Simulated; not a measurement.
# LaSb: a line through a two-coordinate scan

One line of a two-coordinate grid on LaSb (Fm-3m, No. 225; 2 atoms in the cell): volume per atom is varied, at c/a of the conventional cell = 0.956.

Method: DFT PBE, scalar-relativistic, plane waves, PAW.

42 further runs of the same task are left out: 42 set aside as unsound or not needed.

## Step 1: The starting structure

It takes space group Fm-3m (No. 225, cubic). Conventional cell: a = 6.550 Å, b = 6.550 Å, c = 6.550 Å, α = 90.00°, β = 90.00°, γ = 90.00°. Around La (site symmetry m-3m) lie 6 Sb at 3.28 Å. Sb (site symmetry m-3m) has 6 La at 3.28 Å as nearest neighbours.

As a file:

```cif
data_structure
_symmetry_space_group_name_H-M 'P 1'
_symmetry_Int_Tables_number 1
_cell_length_a 4.6316
_cell_length_b 4.6316
_cell_length_c 4.6316
_cell_angle_alpha 60.000
_cell_angle_beta 60.000
_cell_angle_gamma 60.000
_cell_volume 70.25
loop_
_atom_site_label
_atom_site_type_symbol
_atom_site_fract_x
_atom_site_fract_y
_atom_site_fract_z
_atom_site_occupancy
La1 La 0.50000 0.50000 0.50000 1
Sb1 Sb 0.00000 0.00000 0.00000 1
```

This cell was relaxed beforehand with the same method: volume 35.13 Å³/atom, gap on the mesh none (metal).

## Step 2: Plan of the line

The energy is mapped over volume and the cell's shape.

- volume per atom: 9 values from 32.32 to 37.94 Å³
- c/a of the conventional cell: 9 values from 0.834 to 1.200

Nothing else is relaxed (symmetry fixes all fractional coordinates). Energies count from the relaxed crystal. Points are written as (first, second).

## Step 3: The run at (32.32 Å³, 0.956)

The input, input.yaml:

```yaml
crystal:
  lattice:
    - [0.0, 3.2339511016, 3.0900402776]
    - [3.2339511016, 0.0, 3.0900402776]
    - [3.2339511016, 3.2339511016, 0.0]
  atoms:
    - { symbol: La, position: [0.5, 0.5, 0.5] }
    - { symbol: Sb, position: [0.0, 0.0, 0.0] }
basis:
  ecutwfc: 420
kpoints:
  mp_grid: { grid: [14, 14, 14] }
hamiltonian:
  xc: pbe
scf:
  occupations: { method: gaussian, width: 0.15 }
output:
  forces: true
  stress: true
  eigenvalues: true
```

The run is started by

```console
$ dft run input.yaml --threads 2 --pin off --max-ram 5120MiB --backend cpu --events-out ev --progress --plain --runs-dir out
```

Output, shortened:

```text
Warning: RAYON_NUM_THREADS=2 ignored (pool sized by the plan → 2); use --threads N
[...]
Pseudopotentials: kind: paw
Pseudopotential: La, paw, valence charge 11, recommended cutoff 420 eV (normal), La.paw
Pseudopotential: Sb, paw, valence charge 15, recommended cutoff 420 eV (normal), Sb.paw
Functional definition: PBE
[...]
Crystal: 2 atoms, lattice volume = 64.634 Å³
Basis set: ecut = 420 eV, 1259 PW (Γ), exchange–correlation on 60×60×64 points (8 copies of the dense FFT grid, shifted against one another)
Bands: 17, of which v1, the nominal top of the filled ones, is band 13 counted from 1 (12 counted from 0)
Symmetry: 16 space group operations
Space group: I4/mmm (ITA 139), of the structure as read, at distance tolerance 4.0e-5 Å
k-points: 244 of 2744
[...]
SCF iter   1: F=—  HF=-12737.009799 eV  |F-HF|=—  |Δ(HF+E_count)|=         —  Δρ=1.61e-3  dr2=3.00e-3  ethr=1.77e-3  ⟨swp⟩=4.6  Hψ=17849  notcnv=0
[...]
SCF iter   6: F=-12737.008220 eV  HF=-12737.008220 eV  |F-HF|=2.60e-8  |Δ(HF+E_count)|=   1.81e-7  Δρ=9.72e-6  dr2=5.56e-8  ethr=3.85e-10  ⟨swp⟩=5.9  Hψ=23387  notcnv=0
[...]
SCF converged after 6 iterations
Free energy (F): -12737.008220 eV
[...]
E sigma→0 (E₀):  -12737.006575 eV
Entropy (-TS):   -0.003289 eV (-1.645 meV/atom)
Fermi energy:    10.389932 eV
[...]
--- Forces (eV/Å), atoms counted from 1 ---
  atom   1  La     0.00000000     0.00000000    -0.00000000
  atom   2  Sb    -0.00000000     0.00000000     0.00000000
[...]
--- Stress (GPa, compression-positive) ---
        2.843100       0.000000       0.000000
        0.000000       2.843100       0.000000
        0.000000       0.000000      10.655773
  P = ⅓ Tr σ = 5.4473 GPa (54.473 kbar)
--- Band table (eV; the first three rows and the last of 244) ---
  k-point 0: bands = ["-21.9634", "-17.3407", "-17.3311", "-17.3034", "-17.3034", "-17.3020", "-5.6269", "-5.5893", "-5.5893", "1.2640", "10.5431", "10.5431", "10.7095", "11.5331", "11.5331", "11.8657", "12.2866"]
[...]
```

It took 7.4 s on 2 threads of Arm Neoverse V1, shared host; peak memory 0.52 GiB.

Energy on the map's scale: 65 meV/atom.

## Step 4: Point (33.02 Å³, 0.956)

Edit input.yaml of step 3 so:

```diff
@@ -2,5 +2,5 @@
   lattice:
-    - [0.0, 3.2339511016, 3.0900402776]
-    - [3.2339511016, 0.0, 3.0900402776]
-    - [3.2339511016, 3.2339511016, 0.0]
+    - [0.0, 3.2571998663, 3.1122544722]
+    - [3.2571998663, 0.0, 3.1122544722]
+    - [3.2571998663, 3.2571998663, 0.0]
   atoms:
@@ -20 +20,5 @@
   eigenvalues: true
+  write_density: true
+  write_potential: true
+  elf: true
+  volumetric_format: npy
```

The run is started by

```console
$ dft run input.yaml --threads 2 --pin off --max-ram 5120MiB --backend cpu --events-out ev --progress --plain --runs-dir out
```

Output, shortened:

```text
Warning: RAYON_NUM_THREADS=2 ignored (pool sized by the plan → 2); use --threads N
[...]
[... 4 set-up lines as earlier in the session ...]
[...]
Crystal: 2 atoms, lattice volume = 66.038 Å³
Basis set: ecut = 420 eV, 1307 PW (Γ), exchange–correlation on 64×64×64 points (8 copies of the dense FFT grid, shifted against one another)
Bands: 17, of which v1, the nominal top of the filled ones, is band 13 counted from 1 (12 counted from 0)
[... 2 set-up lines as earlier in the session ...]
k-points: 244 of 2744
[...]
SCF iter   1: F=—  HF=-12737.050792 eV  |F-HF|=—  |Δ(HF+E_count)|=         —  Δρ=1.54e-3  dr2=2.87e-3  ethr=1.77e-3  ⟨swp⟩=4.6  Hψ=17746  notcnv=0
[...]
SCF iter   6: F=-12737.049293 eV  HF=-12737.049293 eV  |F-HF|=2.24e-8  |Δ(HF+E_count)|=   1.40e-7  Δρ=9.34e-6  dr2=5.33e-8  ethr=3.85e-10  ⟨swp⟩=9.5  Hψ=34241  notcnv=0
[...]
SCF converged after 6 iterations
Free energy (F): -12737.049293 eV
[...]
E sigma→0 (E₀):  -12737.047737 eV
Entropy (-TS):   -0.003112 eV (-1.556 meV/atom)
Fermi energy:    10.114578 eV
[...]
--- Forces (eV/Å), atoms counted from 1 ---
  atom   1  La     0.00000000     0.00000000     0.00000000
  atom   2  Sb     0.00000000     0.00000000    -0.00000000
[...]
--- Stress (GPa, compression-positive) ---
        1.562013       0.000000       0.000000
        0.000000       1.562013       0.000000
        0.000000       0.000000       8.732073
  P = ⅓ Tr σ = 3.9520 GPa (39.520 kbar)
--- Band table (eV; the first three rows and the last of 244) ---
  k-point 0: bands = ["-22.3118", "-17.6009", "-17.5940", "-17.5667", "-17.5663", "-17.5663", "-5.9646", "-5.9338", "-5.9338", "1.0431", "10.2549", "10.2549", "10.4086", "11.2623", "11.2623", "11.5865", "11.9840"]
[...]
```

Wall time 10 s (2 threads of Arm Neoverse V1, shared host); peak memory 0.53 GiB.

The maps below are laid out on this run's own conventional cell (a, b, c = 4.606, 4.606, 6.225 Å).

Density in a lattice plane of the grid's cell (edges 4.61 and 6.22 Å, at 0.000 of the third edge), which holds La and Sb.

Ten even steps from ' ' (0.03 e/Å³) to '@' (23.16 e/Å³):
```
++--..                          ..--
..                                  
                                    
                                    
                                    
                                    
                                    
                                    
                                    
                                    
                                    
                                    
                                    
                                    
                                    
                                    
                                    
..                                  
++--..                          ..--
@@**::                          ::**
```
Columns run along the first of these edges and rows up along the second, over one cell in 18 and 20 even steps from the bottom left corner. Atoms in the plane (fractional): La at (0.00, 0.50), Sb at (0.00, 0.00).

ELF in the same plane.

Values, 12 rows by 8 columns:
```
0.08 0.29 0.59 0.47 0.13 0.47 0.59 0.29
0.44 0.53 0.65 0.33 0.12 0.33 0.65 0.53
0.33 0.29 0.23 0.13 0.10 0.13 0.23 0.29
0.71 0.49 0.07 0.06 0.12 0.06 0.07 0.49
0.59 0.83 0.35 0.05 0.13 0.05 0.35 0.83
0.00 0.72 0.59 0.06 0.14 0.06 0.59 0.72
0.59 0.83 0.35 0.05 0.13 0.05 0.35 0.83
0.71 0.49 0.07 0.06 0.12 0.06 0.07 0.49
0.33 0.29 0.23 0.13 0.10 0.13 0.23 0.29
0.44 0.53 0.65 0.33 0.12 0.33 0.65 0.53
0.08 0.29 0.59 0.47 0.13 0.47 0.59 0.29
0.00 0.11 0.50 0.51 0.14 0.51 0.50 0.11
```
Columns run along the first of these edges and rows up along the second, over one cell in 8 and 12 even steps from the bottom left corner. Atoms in the plane (fractional): La at (0.00, 0.50), Sb at (0.00, 0.00).

Both are smooth fields of the valence electrons: close to the nuclei they are not physical.

Maxima of ELF outside the ion cores: 0.67 beside Sb, off the lines to its neighbours, 1.5 Å from Sb.

That is 44 meV/atom from the zero.

## Step 5: Point (34.42 Å³, 0.956)

The input, input.yaml:

```yaml
crystal:
  lattice:
    - [0.0, 3.3027589686, 3.1557861945]
    - [3.3027589686, 0.0, 3.1557861945]
    - [3.3027589686, 3.3027589686, 0.0]
  atoms:
    - { symbol: La, position: [0.5, 0.5, 0.5] }
    - { symbol: Sb, position: [0.0, 0.0, 0.0] }
basis:
  ecutwfc: 420
kpoints:
  mp_grid: { grid: [14, 14, 14] }
hamiltonian:
  xc: pbe
scf:
  occupations: { method: gaussian, width: 0.15 }
output:
  forces: true
  stress: true
  eigenvalues: true
```

The run is started by

```console
$ dft run input.yaml --threads 2 --pin off --max-ram 5120MiB --backend cpu --events-out ev --progress --plain --runs-dir out
```

Output, shortened:

```text
[...]
SCF converged after 6 iterations
Free energy (F): -12737.095276 eV
[...]
E sigma→0 (E₀):  -12737.093879 eV
Entropy (-TS):   -0.002793 eV (-1.396 meV/atom)
Fermi energy:    9.599244 eV
[...]
--- Forces (eV/Å), atoms counted from 1 ---
  atom   1  La     0.00000000     0.00000000    -0.00000000
  atom   2  Sb    -0.00000000     0.00000000     0.00000000
[...]
--- Stress (GPa, compression-positive) ---
       -0.625233       0.000000       0.000000
        0.000000      -0.625233       0.000000
        0.000000       0.000000       5.385203
  P = ⅓ Tr σ = 1.3782 GPa (13.782 kbar)
--- Band table (eV; the first three rows and the last of 244) ---
  k-point 0: bands = ["-22.9736", "-18.0949", "-18.0926", "-18.0683", "-18.0649", "-18.0649", "-6.6060", "-6.5874", "-6.5874", "0.6294", "9.7119", "9.7119", "9.8424", "10.7498", "10.7498", "11.0581", "11.4125"]
[...]
```

Wall time 7.7 s (2 threads of Arm Neoverse V1, shared host); peak memory 0.53 GiB.

Energy on the map's scale: 21 meV/atom.

## Step 6: The run at (35.83 Å³, 0.956)

Edit input.yaml of step 5 so:

```diff
@@ -2,5 +2,5 @@
   lattice:
-    - [0.0, 3.3027589686, 3.1557861945]
-    - [3.3027589686, 0.0, 3.1557861945]
-    - [3.3027589686, 3.3027589686, 0.0]
+    - [0.0, 3.3470946879, 3.1981489743]
+    - [3.3470946879, 0.0, 3.1981489743]
+    - [3.3470946879, 3.3470946879, 0.0]
   atoms:
```

The run is started by

```console
$ dft run input.yaml --threads 2 --pin off --max-ram 5120MiB --backend cpu --events-out ev --progress --plain --runs-dir out
```

Output, shortened:

```text
[...]
SCF converged after 6 iterations
Free energy (F): -12737.100395 eV
[...]
E sigma→0 (E₀):  -12737.099143 eV
Entropy (-TS):   -0.002504 eV (-1.252 meV/atom)
Fermi energy:    9.125958 eV
[...]
--- Forces (eV/Å), atoms counted from 1 ---
  atom   1  La     0.00000000    -0.00000000    -0.00000000
  atom   2  Sb    -0.00000000     0.00000000     0.00000000
[...]
--- Stress (GPa, compression-positive) ---
       -2.392724       0.000000       0.000000
        0.000000      -2.392724       0.000000
        0.000000       0.000000       2.613826
  P = ⅓ Tr σ = -0.7239 GPa (-7.239 kbar)
--- Band table (eV; the first three rows and the last of 244) ---
  k-point 0: bands = ["-23.5914", "-18.5575", "-18.5560", "-18.5359", "-18.5301", "-18.5301", "-7.2053", "-7.1971", "-7.1971", "0.2492", "9.2098", "9.2098", "9.3196", "10.2729", "10.2729", "10.5663", "10.8780"]
[...]
```

Wall time 7.7 s (2 threads of Arm Neoverse V1, shared host); peak memory 0.54 GiB.

Energy on the map's scale: 19 meV/atom.

## Step 7: The run at (36.53 Å³, 0.956)

Edit input.yaml of step 6 so:

```diff
@@ -2,5 +2,5 @@
   lattice:
-    - [0.0, 3.3470946879, 3.1981489743]
-    - [3.3470946879, 0.0, 3.1981489743]
-    - [3.3470946879, 3.3470946879, 0.0]
+    - [0.0, 3.3688441434, 3.218930579]
+    - [3.3688441434, 0.0, 3.218930579]
+    - [3.3688441434, 3.3688441434, 0.0]
   atoms:
```

The run is started by

```console
$ dft run input.yaml --threads 2 --pin off --max-ram 5120MiB --backend cpu --events-out ev --progress --plain --runs-dir out
```

Output, shortened:

```text
Warning: RAYON_NUM_THREADS=2 ignored (pool sized by the plan → 2); use --threads N
[...]
[... 4 set-up lines as earlier in the session ...]
[...]
Crystal: 2 atoms, lattice volume = 73.064 Å³
Basis set: ecut = 420 eV, 1419 PW (Γ), exchange–correlation on 64×64×64 points (8 copies of the dense FFT grid, shifted against one another)
Bands: 17, of which v1, the nominal top of the filled ones, is band 13 counted from 1 (12 counted from 0)
[... 1 set-up line as earlier in the session ...]
Space group: I4/mmm (ITA 139), of the structure as read, at distance tolerance 4.2e-5 Å
k-points: 244 of 2744
[...]
SCF iter   1: F=—  HF=-12737.090608 eV  |F-HF|=—  |Δ(HF+E_count)|=         —  Δρ=1.27e-3  dr2=2.37e-3  ethr=1.77e-3  ⟨swp⟩=4.4  Hψ=17299  notcnv=0
[...]
SCF iter   6: F=-12737.090016 eV  HF=-12737.090016 eV  |F-HF|=1.35e-9  |Δ(HF+E_count)|=   1.23e-7  Δρ=6.25e-6  dr2=3.31e-8  ethr=3.85e-10  ⟨swp⟩=7.4  Hψ=21063  notcnv=0
[...]
SCF converged after 6 iterations
Free energy (F): -12737.090016 eV
[...]
E sigma→0 (E₀):  -12737.088835 eV
Entropy (-TS):   -0.002362 eV (-1.181 meV/atom)
Fermi energy:    8.903103 eV
[...]
--- Forces (eV/Å), atoms counted from 1 ---
  atom   1  La     0.00000000     0.00000000     0.00000000
  atom   2  Sb     0.00000000     0.00000000     0.00000000
[...]
--- Stress (GPa, compression-positive) ---
       -3.145375       0.000000       0.000000
        0.000000      -3.145375       0.000000
        0.000000       0.000000       1.411774
  P = ⅓ Tr σ = -1.6263 GPa (-16.263 kbar)
--- Band table (eV; the first three rows and the last of 244) ---
  k-point 0: bands = ["-23.8854", "-18.7786", "-18.7755", "-18.7582", "-18.7514", "-18.7514", "-7.4907", "-7.4871", "-7.4871", "0.0701", "8.9725", "8.9725", "9.0728", "10.0464", "10.0464", "10.3328", "10.5946"]
[...]
```

It took 7.9 s on 2 threads of Arm Neoverse V1, shared host; peak memory 0.54 GiB.

On the map this point reads 24 meV/atom.

## Step 8: The run at (37.23 Å³, 0.956)

Edit input.yaml of step 7 so:

```diff
@@ -2,5 +2,5 @@
   lattice:
-    - [0.0, 3.3688441434, 3.218930579]
-    - [3.3688441434, 0.0, 3.218930579]
-    - [3.3688441434, 3.3688441434, 0.0]
+    - [0.0, 3.3902859851, 3.2394182588]
+    - [3.3902859851, 0.0, 3.2394182588]
+    - [3.3902859851, 3.3902859851, 0.0]
   atoms:
```

The run is started by

```console
$ dft run input.yaml --threads 2 --pin off --max-ram 5120MiB --backend cpu --events-out ev --progress --plain --runs-dir out
```

Output, shortened:

```text
[...]
SCF converged after 6 iterations
Free energy (F): -12737.072137 eV
[...]
E sigma→0 (E₀):  -12737.071027 eV
Entropy (-TS):   -0.002219 eV (-1.110 meV/atom)
Fermi energy:    8.689053 eV
[...]
--- Forces (eV/Å), atoms counted from 1 ---
  atom   1  La     0.00000000     0.00000000     0.00000000
  atom   2  Sb    -0.00000000    -0.00000000     0.00000000
[...]
--- Stress (GPa, compression-positive) ---
       -3.820756       0.000000       0.000000
        0.000000      -3.820756       0.000000
        0.000000       0.000000       0.319671
  P = ⅓ Tr σ = -2.4406 GPa (-24.406 kbar)
--- Band table (eV; the first three rows and the last of 244) ---
  k-point 0: bands = ["-24.1693", "-18.9923", "-18.9877", "-18.9731", "-18.9654", "-18.9654", "-7.7672", "-7.7672", "-7.7665", "-0.1019", "8.7442", "8.7442", "8.8354", "9.8278", "9.8278", "10.1073", "10.3207"]
[...]
```

Wall time 8.1 s (2 threads of Arm Neoverse V1, shared host); peak memory 0.55 GiB.

On the map this point reads 33 meV/atom.

## Step 9: Grid point (37.94 Å³, 0.956)

Edit input.yaml of step 8 so:

```diff
@@ -2,5 +2,5 @@
   lattice:
-    - [0.0, 3.3902859851, 3.2394182588]
-    - [3.3902859851, 0.0, 3.2394182588]
-    - [3.3902859851, 3.3902859851, 0.0]
+    - [0.0, 3.4114899618, 3.2596786585]
+    - [3.4114899618, 0.0, 3.2596786585]
+    - [3.4114899618, 3.4114899618, 0.0]
   atoms:
```

The run is started by

```console
$ dft run input.yaml --threads 2 --pin off --max-ram 5120MiB --backend cpu --events-out ev --progress --plain --runs-dir out
```

Output, shortened:

```text
[...]
SCF converged after 6 iterations
Free energy (F): -12737.047433 eV
[...]
E sigma→0 (E₀):  -12737.046396 eV
Entropy (-TS):   -0.002074 eV (-1.037 meV/atom)
Fermi energy:    8.482703 eV
[...]
--- Forces (eV/Å), atoms counted from 1 ---
  atom   1  La     0.00000000     0.00000000    -0.00000000
  atom   2  Sb    -0.00000000     0.00000000     0.00000000
[...]
--- Stress (GPa, compression-positive) ---
       -4.428022       0.000000       0.000000
        0.000000      -4.428022       0.000000
        0.000000       0.000000      -0.675409
  P = ⅓ Tr σ = -3.1772 GPa (-31.772 kbar)
--- Band table (eV; the first three rows and the last of 244) ---
  k-point 0: bands = ["-24.4443", "-19.1996", "-19.1937", "-19.1815", "-19.1729", "-19.1729", "-8.0384", "-8.0384", "-8.0338", "-0.2679", "8.5237", "8.5237", "8.6064", "9.6161", "9.6161", "9.8889", "10.0554"]
[...]
```

Run time: 9.1 s. Hardware: 2 threads of Arm Neoverse V1, shared host; peak memory 0.55 GiB.

On the map this point reads 45 meV/atom.

## Step 10: Results

```
volume per atom (Å³)  step  energy (meV/atom)  slope (meV/atom per Å³)  pressure (GPa)
               32.32     3                 65                    −34.0             5.4
               33.02     4                 44                    −24.7             4.0
               33.72     –                 30                    −16.2             2.6
               34.42     5                 21                     −8.6             1.4
               35.13     –                 18                     −1.7             0.3
               35.83     6                 19                      4.5            −0.7
               36.53     7                 24                     10.1            −1.6
               37.23     8                 33                     15.2            −2.4
               37.94     9                 45                     19.8            −3.2
```

Energies count from the relaxed crystal. Rows without a step come from runs not printed here or follow by symmetry. Slopes come from the forces (and the stress, where the cell changes), not from differences of energies.

**Reading.** Along the line the energy is lowest at 35.13 Å³, 18 meV/atom from the zero. A fit to energies and slopes at the lowest point and its two neighbours puts the minimum at 35.313 Å³, with a curvature of about 9.1 meV/atom per (Å³)². V·d²E/dV² there is about 51 GPa, a bulk modulus under this line's constraint. The highest point computed, at 32.32 Å³, lies 47 meV/atom above the lowest. This is one cut through a surface in two coordinates; the map's lowest point lies off it. The runs treat La, Sb without spin-orbit coupling.
